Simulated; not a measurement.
# C3H11NOSi: molecular dynamics, part 2 of 2

Aim: follow the molecule's vibrations and see whether its bonds hold. The start is relaxed first. Runs: 40 steps of 2.5 fs under a Nosé-Hoover thermostat at 500 K; 150 steps of 0.25 fs under a Nosé-Hoover thermostat at 300 K. SMILES of the start: CO[Si](C)(C)N.

RKS PBE0-D4/STO-3G.

### 9 Frames from the trajectory

Extended XYZ, with forces in eV/Å:

```xyz
17
time_fs=6.2 T=136 dE=0.3193
Si    0.006   -0.073   -0.126    0.077    0.725    0.475
N     0.373   -0.297    1.584   -0.520   -0.287    0.668
H    -0.318   -0.872    2.139    0.506    0.452   -0.599
H     0.593    0.540    2.185   -0.213   -0.391   -0.739
O     1.468    0.083   -0.953    0.926   -0.702   -0.241
C     2.345   -1.071   -0.730    0.486    1.422   -0.114
H     2.017   -2.016   -1.188   -0.225   -0.188   -0.234
H     3.330   -0.787   -1.150   -0.147   -0.240   -0.351
H     2.567   -1.257    0.328   -0.352   -0.193    0.573
C    -0.877    1.549   -0.461    0.614   -0.751    1.292
H    -1.801    1.450    0.119    0.015    0.873    0.129
H    -0.228    2.374   -0.141   -0.539   -0.001    0.420
H    -1.143    1.766   -1.467   -0.265   -0.193   -1.382
C    -0.968   -1.521   -0.723   -0.110   -1.568    2.088
H    -1.991   -1.498   -0.346   -0.129    0.064    0.449
H    -1.105   -1.527   -1.772    0.391   -0.159   -1.693
H    -0.519   -2.493   -0.363   -0.516    1.136   -0.741
17
time_fs=12.5 T=134 dE=0.3232
Si    0.003   -0.072   -0.127    0.296    0.230    0.911
N     0.360   -0.262    1.585    0.037   -0.387   -1.415
H    -0.216   -0.910    2.127   -0.271   -0.167    0.388
H     0.609    0.562    2.139   -0.071    0.350    0.260
O     1.468    0.055   -0.950    0.719    0.037   -0.479
C     2.353   -1.067   -0.726   -0.297   -0.503    0.316
H     1.990   -2.047   -1.157    0.010    0.620    0.266
H     3.293   -0.835   -1.264    0.133   -0.037    0.320
H     2.555   -1.253    0.373    0.048    0.180   -0.873
C    -0.877    1.540   -0.438   -1.274    0.688   -0.169
H    -1.735    1.585    0.261   -0.013   -0.278   -0.588
H    -0.278    2.383   -0.074    0.325    0.023   -0.668
H    -1.274    1.736   -1.489    0.870   -0.329    1.603
C    -0.960   -1.526   -0.743   -0.741    0.701   -1.843
H    -1.981   -1.476   -0.340    0.050   -0.190   -0.443
H    -0.964   -1.546   -1.885   -0.349    0.246    1.817
H    -0.527   -2.452   -0.452    0.531   -1.184    0.597
17
time_fs=18.8 T=221 dE=0.1529
Si    0.003   -0.068   -0.117    0.049   -0.271    0.303
N     0.345   -0.236    1.564    0.264   -0.219   -0.473
H    -0.134   -0.913    2.155   -0.304   -0.404    0.280
H     0.569    0.605    2.099    0.032    0.367    0.292
O     1.481    0.029   -0.958   -0.331    1.414   -0.456
C     2.356   -1.064   -0.724   -0.285   -0.413   -0.359
H     1.928   -2.003   -1.099   -0.036   -0.658   -0.147
H     3.289   -0.901   -1.286    0.238    0.142    0.069
H     2.583   -1.224    0.333    0.355   -0.062    0.681
C    -0.892    1.542   -0.394    0.567    0.161    0.003
H    -1.728    1.661    0.278   -0.557   -0.230    0.394
H    -0.245    2.394   -0.193    0.309    0.134   -0.088
H    -1.268    1.650   -1.399   -0.171    0.016   -0.632
C    -0.958   -1.537   -0.769    0.277    0.172    0.455
H    -1.997   -1.512   -0.439   -0.114   -0.082   -0.091
H    -0.917   -1.505   -1.854   -0.228   -0.047   -0.324
H    -0.510   -2.485   -0.458   -0.063   -0.020    0.093
17
time_fs=25.0 T=113 dE=0.3645
Si    0.004   -0.067   -0.104   -0.339   -0.250   -0.795
N     0.335   -0.217    1.545    0.172   -0.163    2.201
H    -0.073   -0.937    2.183    0.264    0.392   -0.639
H     0.499    0.660    2.088   -0.139   -0.624   -0.350
O     1.490    0.032   -0.976   -0.395    0.754   -0.086
C     2.354   -1.081   -0.723    0.562   -0.446    0.362
H     1.904   -2.053   -1.043    0.341    0.125    0.054
H     3.317   -0.931   -1.268   -0.536   -0.050   -0.169
H     2.673   -1.192    0.345   -0.428   -0.009   -0.142
C    -0.901    1.555   -0.353    0.700   -0.222   -0.693
H    -1.775    1.658    0.316    0.760    0.336   -0.071
H    -0.174    2.388   -0.352   -0.650   -0.106    0.781
H    -1.270    1.562   -1.366   -0.560   -0.020   -0.675
C    -0.952   -1.544   -0.789    0.244   -1.006    1.639
H    -2.022   -1.571   -0.566    0.046    0.221    0.567
H    -0.935   -1.490   -1.854    0.502   -0.233   -1.293
H    -0.511   -2.526   -0.434   -0.545    1.300   -0.691
17
time_fs=31.2 T=128 dE=0.3363
Si    0.001   -0.070   -0.100    0.178   -0.090   -0.837
N     0.331   -0.204    1.559    0.164   -0.435    0.693
H    -0.008   -0.987    2.142    0.116    0.287    0.003
H     0.415    0.680    2.082   -0.100   -0.278    0.268
O     1.490    0.051   -0.995   -0.082   -0.796    0.346
C     2.359   -1.108   -0.713   -0.541    0.620    0.267
H     1.957   -2.114   -0.985   -0.229    0.374    0.010
H     3.258   -0.962   -1.327    0.332    0.009    0.001
H     2.663   -1.163    0.364   -0.067    0.035   -0.419
C    -0.895    1.556   -0.350   -0.682   -0.331   -1.512
H    -1.680    1.745    0.398    0.082   -0.377   -0.214
H    -0.226    2.422   -0.298    0.066   -0.099   -0.365
H    -1.381    1.482   -1.374    0.578    0.684    1.394
C    -0.950   -1.549   -0.799   -0.186    1.322   -1.967
H    -2.018   -1.559   -0.543    0.188    0.152   -0.139
H    -0.835   -1.550   -1.937   -0.448    0.212    1.746
H    -0.538   -2.479   -0.498    0.631   -1.288    0.725
17
time_fs=37.5 T=178 dE=0.2386
Si    0.000   -0.073   -0.106    0.670    0.229   -0.343
N     0.334   -0.200    1.588    0.205   -0.241   -1.121
H     0.065   -1.010    2.133   -0.232   -0.782    0.438
H     0.306    0.635    2.164   -0.067    0.656    0.385
O     1.487    0.054   -1.008   -0.016   -0.930    0.501
C     2.353   -1.112   -0.705   -0.675    1.375   -0.914
H     1.926   -2.096   -0.939   -0.427   -0.281   -0.139
H     3.240   -1.001   -1.353    0.191   -0.005    0.222
H     2.649   -1.130    0.344    0.399   -0.027    0.661
C    -0.892    1.550   -0.366    0.251   -0.273    0.467
H    -1.579    1.722    0.445   -0.686   -0.194    0.591
H    -0.258    2.421   -0.334    0.789    0.321   -0.290
H    -1.467    1.589   -1.269   -0.372   -0.047   -0.896
C    -0.940   -1.546   -0.817    0.601    0.066    1.233
H    -1.991   -1.500   -0.537   -0.247   -0.104   -0.179
H    -0.824   -1.553   -1.889   -0.222    0.103   -0.681
H    -0.522   -2.494   -0.455   -0.162    0.135    0.067
```

Reading of run 2. Against a set 300 K the second half averages 143 K with a spread of 29 K; 18 meV/atom has gone into potential energy, and a thermostat that acts over some 300 fs has not made it up in 38 fs. The conserved energy strays from its start by at most 0.07 meV/atom, 0.4 % of the mean kinetic energy, which is good for a step of 0.25 fs. The bonding pattern survives the run.

### 10 What came out

This closing draws on all 2 parts.

```
                                     quantity                                     value
                      relaxation of the start                  18 moves, 0.811 eV lower
                                run 1: length                        40 steps of 2.5 fs
      run 1: temperature, first and last step                            500 and 3041 K
              run 1: temperature, second half         mean 8387 K, from 3041 to 20107 K
         run 1: potential energy, second half  +655 meV/atom from this run's first step
run 1: largest change of the conserved energy                         17372.28 meV/atom
                run 1: bonds formed or broken                                         1
                                run 2: length                      150 steps of 0.25 fs
      run 2: temperature, first and last step                             300 and 178 K
              run 2: temperature, second half             mean 143 K, from 101 to 224 K
         run 2: potential energy, second half   +18 meV/atom from this run's first step
run 2: largest change of the conserved energy                             0.07 meV/atom
                run 2: bonds formed or broken                                         0
```

In words: Mean temperatures of the second halves: none that means anything (unstable run), 143 K. Bonds changed in run 1 (an artefact of the unstable or too long step). 38 fs on 17 atoms is far too short and small for converged averages. The nuclei move classically, without zero-point motion, which matters most for hydrogen. The basis is very small, so the numbers are rough.

Wall time of the runs with 17 atoms in the input: PBE0-D4/STO-3G relaxation, 98 s; PBE0-D4/STO-3G dynamics (2 runs), 3.1 to 10 min each. They ran on one thread of Arm Neoverse V1. Launch command: `dft run input.yaml --threads 1 --pin off --max-ram 2048MiB --backend cpu --events-out ev --progress --plain --runs-dir out`. This isn't a like-for-like benchmark. The hosts were shared, and the program was a development build.
